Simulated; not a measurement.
**FH5SSn: a reaction over two bond lengths**

A grid of calculations on the system H₄SSn + FH, to see where the energy is lowest and how it rises around there.

Program: an electronic-structure code. Level of theory: RKS PBE-D4/def2-SVP. These are calculated values, not measurements.

### 1 Reference run: FH₅SSn, relaxed

Contents of input.yaml:

```yaml
crystal:
  periodic: [false, false, false]
  atoms:
    - { symbol: Sn, position_ang: [-0.864205, -0.42396, -0.27224] }
    - { symbol: F, position_ang: [1.201827, -1.209476, 0.474488] }
    - { symbol: H, position_ang: [-0.669336, -1.609332, -1.503401] }
    - { symbol: H, position_ang: [-1.37905, -0.903402, 1.30082] }
    - { symbol: H, position_ang: [-1.991806, 0.778788, -0.846585] }
    - { symbol: H, position_ang: [1.62651, -0.113489, 0.242884] }
    - { symbol: S, position_ang: [1.208198, 1.532135, -0.324972] }
    - { symbol: H, position_ang: [0.867963, 1.948735, 0.929007] }
basis:
  gaussian: { orbitals: def2-SVP }
hamiltonian:
  xc: pbe
  dispersion: d4
output:
  forces: true
relax:
  f_tol: 0.02
  max_steps: 120
  constraints:
    - { distance: [0, 6] }
    - { distance: [1, 5] }
    - { distance: [0, 1] }
    - { distance: [5, 6] }
  escape_saddle: false
```

On the command line:

```
$ dft run input.yaml --threads 1 --pin off --max-ram 2560MiB --backend cpu --events-out ev --progress --plain --runs-dir out
```

The log of the run (excerpt; [...] marks lines left out):

```text
Warning: RAYON_NUM_THREADS=1 ignored (pool sized by the plan → 1); use --threads N
[...]
Functional definition: PBE
[...]
934 factors; their error is unknown
[...]
mean field -19451.19510215 eV, -714.8182355103 hartree, gradient 5.0e-5 eV, S^2 0.000000; 0 other end points of the search recorded, 0 dependent functions left out
[...]
reference -19451.19514078 eV, -714.8182369301 hartree; 26, 26 occupied and 57, 57 virtual orbitals, 934 factors
relax step   1: F+E_penalty+E_count = -19451.34644549 eV  Δ(F+E_penalty+E_count) = +0.000e0 eV  max|allowed force component| = 1.546e-2 eV/Å  Δτ_max = 0.0000 Å  (24 SCF iters, accepted)
  distance Sn 0 - S 6 held at 2.850253 Å   reaction = +7.6410e-1 eV/Å
  distance F 1 - H 5 held at 1.197991 Å   reaction = +1.8448e0 eV/Å
  distance Sn 0 - F 1 held at 2.333051 Å   reaction = -8.8171e-2 eV/Å
  distance H 5 - S 6 held at 1.790398 Å   reaction = +7.5092e-1 eV/Å
Total energy: -19451.34648412 eV, -714.8237986953 hartree
Atom 0 at    -0.864205    -0.423960    -0.272240 Å, force     0.480395     0.547301    -0.038419 eV/Å
Atom 1 at     1.201827    -1.209476     0.474488 Å, force     0.738360     1.656762    -0.328116 eV/Å
Atom 2 at    -0.669336    -1.609332    -1.503401 Å, force    -0.004625     0.005985     0.001135 eV/Å
Atom 3 at    -1.379050    -0.903402     1.300820 Å, force     0.004133    -0.001563    -0.007263 eV/Å
Atom 4 at    -1.991806     0.778788    -0.846585 Å, force    -0.003048     0.004079    -0.002104 eV/Å
Atom 5 at     1.626510    -0.113489     0.242884 Å, force    -0.837506    -0.989979     0.133936 eV/Å
Atom 6 at     1.208198     1.532135    -0.324972 Å, force    -0.382851    -1.215895     0.238236 eV/Å
Atom 7 at     0.867963     1.948735     0.929007 Å, force     0.005141    -0.006690     0.002594 eV/Å
Dipole moment:    -0.282820     0.058160     0.095764 e Å
```

Wall time 2.5 s (1 thread of Intel Xeon Platinum 8259CL at 2.50GHz (Skylake/Cascade Lake), shared host); peak memory 0.13 GiB.

### 2 Plan of the scan

First coordinate, distance F2–H6 (bond that forms): 13 values from 0.819 to 2.019 Å. Second coordinate, distance Sn1–F2 (bond that breaks): 13 values from 1.791 to 3.591 Å.

Relaxed at each point: all other coordinates. Energies count from a guessed transition structure relaxed with its forming and breaking bonds held. Points are written as (first, second).

Of the runs on the grid, 3 are shown in the steps below; the others differ only in the two coordinates.

### 3 Grid point (0.947 Å, 3.047 Å)

Contents of input.yaml:

```yaml
crystal:
  periodic: [false, false, false]
  atoms:
    - { symbol: Sn, position_ang: [-0.970814, -0.146759, -0.356544] }
    - { symbol: F, position_ang: [1.623825, -1.405989, 0.626511] }
    - { symbol: H, position_ang: [-0.556112, -1.363094, -1.492889] }
    - { symbol: H, position_ang: [-1.2055, -0.704739, 1.251267] }
    - { symbol: H, position_ang: [-2.314934, 0.810667, -0.895482] }
    - { symbol: H, position_ang: [1.727886, -0.501067, 0.36748] }
    - { symbol: S, position_ang: [0.997016, 1.387806, -0.359048] }
    - { symbol: H, position_ang: [0.698736, 1.923179, 0.858707] }
basis:
  gaussian: { orbitals: def2-SVP }
hamiltonian:
  xc: pbe
  dispersion: d4
output:
  forces: true
relax:
  f_tol: 0.02
  max_steps: 50
  escape_saddle: false
  constraints: [{ distance: [1, 5] }, { distance: [0, 1] }]
scf:
  lower_state_search: "off"
```

On the command line:

```
$ dft run input.yaml --threads 1 --pin off --max-ram 2560MiB --backend cpu --events-out ev --progress --plain --runs-dir out
```

The log of the run (excerpt; [...] marks lines left out):

```text
Warning: RAYON_NUM_THREADS=1 ignored (pool sized by the plan → 1); use --threads N
[...]
Functional definition: PBE
[...]
934 factors; their error is unknown
[...]
mean field -19451.87761190 eV, -714.8433172811 hartree, gradient 3.0e-6 eV, S^2 0.000000; 0 other end points of the search recorded, 0 dependent functions left out
[...]
reference -19451.87764922 eV, -714.8433186528 hartree; 26, 26 occupied and 57, 57 virtual orbitals, 934 factors
relax step   1: F+E_penalty+E_count = -19452.02844344 eV  Δ(F+E_penalty+E_count) = +0.000e0 eV  max|allowed force component| = 7.316e-2 eV/Å  Δτ_max = 0.0000 Å  (15 SCF iters, accepted)
[...]
relax step   4: F+E_penalty+E_count = -19452.02261811 eV  Δ(F+E_penalty+E_count) = +6.426e-3 eV  max|allowed force component| = 3.407e-1 eV/Å  Δτ_max = 0.0571 Å  (18 SCF iters, rejected (line search))
[...]
  distance Sn 0 - F 1 held at 3.047000 Å   reaction = -2.6555e-2 eV/Å
Total energy: -19452.03126352 eV, -714.8489638740 hartree
Atom 0 at    -0.967695    -0.144459    -0.354842 Å, force    -0.009619     0.003643    -0.013556 eV/Å
Atom 1 at     1.632264    -1.401153     0.617343 Å, force    -0.039139    -0.491757     0.143338 eV/Å
Atom 2 at    -0.580513    -1.359785    -1.502148 Å, force    -0.006291    -0.000385     0.001034 eV/Å
Atom 3 at    -1.229766    -0.695499     1.251653 Å, force     0.000862    -0.000095    -0.001395 eV/Å
Atom 4 at    -2.313280     0.803220    -0.894307 Å, force    -0.000454     0.005256    -0.000524 eV/Å
Atom 5 at     1.767875    -0.492825     0.386344 Å, force     0.058115     0.477813    -0.135753 eV/Å
Atom 6 at     1.001233     1.380482    -0.360765 Å, force    -0.006451     0.004666     0.010815 eV/Å
Atom 7 at     0.689985     1.910022     0.856723 Å, force     0.002976     0.000859    -0.003958 eV/Å
Dipole moment:    -0.339099     0.220403     0.058177 e Å
Checks for a lower state left out: stability, starts, cluster_reference, orbital_swaps, neighbouring_geometries, increment
```

Run time: 9.4 s. Hardware: 1 thread of Intel Xeon Platinum 8259CL at 2.50GHz (Skylake/Cascade Lake), shared host; peak memory 0.14 GiB.

That is −66 kJ/mol from the zero.

### 4 Grid point (1.123 Å, 1.872 Å)

Contents of input.yaml:

```yaml
crystal:
  periodic: [false, false, false]
  atoms:
    - { symbol: Sn, position_ang: [-0.79581, -0.583555, -0.114885] }
    - { symbol: F, position_ang: [0.713033, -0.713814, 0.985483] }
    - { symbol: H, position_ang: [-0.518331, -1.202488, -1.694382] }
    - { symbol: H, position_ang: [-1.604865, -1.806293, 0.82478] }
    - { symbol: H, position_ang: [-1.705608, 0.869562, 0.047069] }
    - { symbol: H, position_ang: [1.34873, 0.064429, 0.48413] }
    - { symbol: S, position_ang: [1.522387, 1.197119, -0.675013] }
    - { symbol: H, position_ang: [1.040566, 2.175042, 0.142824] }
basis:
  gaussian: { orbitals: def2-SVP }
hamiltonian:
  xc: pbe
  dispersion: d4
output:
  forces: true
relax:
  f_tol: 0.02
  max_steps: 50
  escape_saddle: false
  constraints: [{ distance: [1, 5] }, { distance: [0, 1] }]
scf:
  lower_state_search: "off"
```

On the command line:

```
$ dft run input.yaml --threads 1 --pin off --max-ram 2560MiB --backend cpu --events-out ev --progress --plain --runs-dir out
```

The log of the run:

```text
Warning: RAYON_NUM_THREADS=1 ignored (pool sized by the plan → 1); use --threads N
The last accepted step is kept in <dir> (removed where the run ends without a failure and the disk answers)
Engine: dft, x86_64-unknown-linux-gnu
Functional definition: PBE
  parameter kappa = 0.804
  parameter beta = 0.06672455060314922
  exchange = pbe_x(kappa = kappa, mu = beta*pi^2/3)
  correlation = pbe_c(beta = beta)
these checks for a lower state are left out or cut short: stability, starts, cluster_reference, orbital_swaps, neighbouring_geometries, increment
934 factors; their error is unknown
mean field evaluation 1: about -19448.7171 eV, gradient 3.0e1 eV
mean field evaluation 2: about -19446.7214 eV, gradient 4.8e1 eV
mean field evaluation 4: about -19450.5846 eV, gradient 3.0e0 eV
mean field evaluation 8: about -19450.6095 eV, gradient 2.9e-2 eV
mean field evaluation 16: about -19450.5765 eV, gradient 1.5e-5 eV
mean field -19450.57650411 eV, -714.7955024517 hartree, gradient 2.4e-6 eV, S^2 0.000000; 0 other end points of the search recorded, 0 dependent functions left out
the calculation of the forces begins
reference -19450.57654186 eV, -714.7955038390 hartree; 26, 26 occupied and 57, 57 virtual orbitals, 934 factors
relax step   1: F+E_penalty+E_count = -19450.73105577 eV  Δ(F+E_penalty+E_count) = +0.000e0 eV  max|allowed force component| = 2.052e-1 eV/Å  Δτ_max = 0.0000 Å  (15 SCF iters, accepted)
  distance F 1 - H 5 held at 1.122999 Å   reaction = -2.5230e0 eV/Å
  distance Sn 0 - F 1 held at 1.872000 Å   reaction = -5.5859e0 eV/Å
these checks for a lower state are left out or cut short: stability, starts, cluster_reference, orbital_swaps, neighbouring_geometries, increment
934 factors; their error is unknown
mean field -19450.59559123 eV, -714.7962038906 hartree, gradient 8.3e-7 eV, S^2 0.000000; 0 other end points of the search recorded, 0 dependent functions left out
the calculation of the forces begins
reference -19450.59562915 eV, -714.7962052841 hartree; 26, 26 occupied and 57, 57 virtual orbitals, 934 factors
relax step   2: F+E_penalty+E_count = -19450.74892933 eV  Δ(F+E_penalty+E_count) = -1.787e-2 eV  max|allowed force component| = 1.255e-1 eV/Å  Δτ_max = 0.0526 Å  (19 SCF iters, accepted)
  distance F 1 - H 5 held at 1.122999 Å   reaction = -2.7610e0 eV/Å
  distance Sn 0 - F 1 held at 1.872000 Å   reaction = -5.3577e0 eV/Å
these checks for a lower state are left out or cut short: stability, starts, cluster_reference, orbital_swaps, neighbouring_geometries, increment
934 factors; their error is unknown
mean field evaluation 32: about -19450.6033 eV, gradient 2.9e-6 eV
mean field -19450.60331129 eV, -714.7964875973 hartree, gradient 2.9e-6 eV, S^2 0.000000; 0 other end points of the search recorded, 0 dependent functions left out
the calculation of the forces begins
reference -19450.60334930 eV, -714.7964889944 hartree; 26, 26 occupied and 57, 57 virtual orbitals, 934 factors
relax step   3: F+E_penalty+E_count = -19450.75574559 eV  Δ(F+E_penalty+E_count) = -6.816e-3 eV  max|allowed force component| = 5.047e-2 eV/Å  Δτ_max = 0.0515 Å  (18 SCF iters, accepted)
  distance F 1 - H 5 held at 1.122999 Å   reaction = -3.0549e0 eV/Å
  distance Sn 0 - F 1 held at 1.872000 Å   reaction = -5.1533e0 eV/Å
these checks for a lower state are left out or cut short: stability, starts, cluster_reference, orbital_swaps, neighbouring_geometries, increment
934 factors; their error is unknown
mean field -19450.60463955 eV, -714.7965364102 hartree, gradient 2.8e-6 eV, S^2 0.000000; 0 other end points of the search recorded, 0 dependent functions left out
the calculation of the forces begins
reference -19450.60467761 eV, -714.7965378089 hartree; 26, 26 occupied and 57, 57 virtual orbitals, 934 factors
relax step   4: F+E_penalty+E_count = -19450.75666788 eV  Δ(F+E_penalty+E_count) = -9.223e-4 eV  max|allowed force component| = 2.473e-2 eV/Å  Δτ_max = 0.0321 Å  (18 SCF iters, accepted)
  distance F 1 - H 5 held at 1.122999 Å   reaction = -3.0542e0 eV/Å
  distance Sn 0 - F 1 held at 1.872000 Å   reaction = -5.1164e0 eV/Å
these checks for a lower state are left out or cut short: stability, starts, cluster_reference, orbital_swaps, neighbouring_geometries, increment
934 factors; their error is unknown
mean field -19450.60477781 eV, -714.7965414912 hartree, gradient 2.8e-6 eV, S^2 0.000000; 0 other end points of the search recorded, 0 dependent functions left out
the calculation of the forces begins
reference -19450.60481584 eV, -714.7965428887 hartree; 26, 26 occupied and 57, 57 virtual orbitals, 934 factors
relax step   5: F+E_penalty+E_count = -19450.75687696 eV  Δ(F+E_penalty+E_count) = -2.091e-4 eV  max|allowed force component| = 1.649e-2 eV/Å  Δτ_max = 0.0110 Å  (18 SCF iters, accepted)
  distance F 1 - H 5 held at 1.122999 Å   reaction = -3.0419e0 eV/Å
  distance Sn 0 - F 1 held at 1.872000 Å   reaction = -5.1272e0 eV/Å
Total energy: -19450.75691499 eV, -714.8021324294 hartree
Atom 0 at    -0.860901    -0.639319    -0.103938 Å, force    -4.215629     0.072362    -2.915566 eV/Å
Atom 1 at     0.679742    -0.666539     0.959106 Å, force     2.548384    -2.185292     4.325190 eV/Å
Atom 2 at    -0.495067    -1.210281    -1.679444 Å, force    -0.001842     0.000263     0.002563 eV/Å
Atom 3 at    -1.646956    -1.880843     0.823911 Å, force    -0.000658     0.001097    -0.001190 eV/Å
Atom 4 at    -1.692449     0.849770     0.095366 Å, force    -0.002104     0.000533     0.001483 eV/Å
Atom 5 at     1.296933     0.113351     0.437595 Å, force     1.672724     2.112302    -1.414214 eV/Å
Atom 6 at     1.606287     1.217710    -0.657756 Å, force     0.006492    -0.016486    -0.009162 eV/Å
Atom 7 at     1.112512     2.216153     0.125168 Å, force    -0.007367     0.015220     0.010894 eV/Å
Dipole moment:    -0.529746    -0.220197     0.172270 e Å
Checks for a lower state left out: stability, starts, cluster_reference, orbital_swaps, neighbouring_geometries, increment
```

It took 11 s on 1 thread of Intel Xeon Platinum 8259CL at 2.50GHz (Skylake/Cascade Lake), shared host; peak memory 0.13 GiB.

Along the way:

```
step  energy from step 1 (eV)  largest force component (eV/Å)
   1                   0.0000                          0.2052
   2                  -0.0179                          0.1255
   3                  -0.0247                          0.0505
   4                  -0.0256                          0.0247
   5                  -0.0258                          0.0165
```

Distances of close pairs at the start and the end, largest changes first:

```csv
bond,before (Å),after (Å),change (Å)
Sn1–S7,2.976,3.137,+0.161
H6–S7,1.630,1.586,-0.044
Sn1–H5,1.722,1.717,-0.005
Sn1–H3,1.719,1.715,-0.004
Sn1–H4,1.741,1.738,-0.004
S7–H8,1.363,1.361,-0.001
F2–H6,1.123,1.123,+0.000
Sn1–F2,1.872,1.872,+0.000
```

On the map this point reads 57 kJ/mol.

(Part 1 of 2 ends here.)
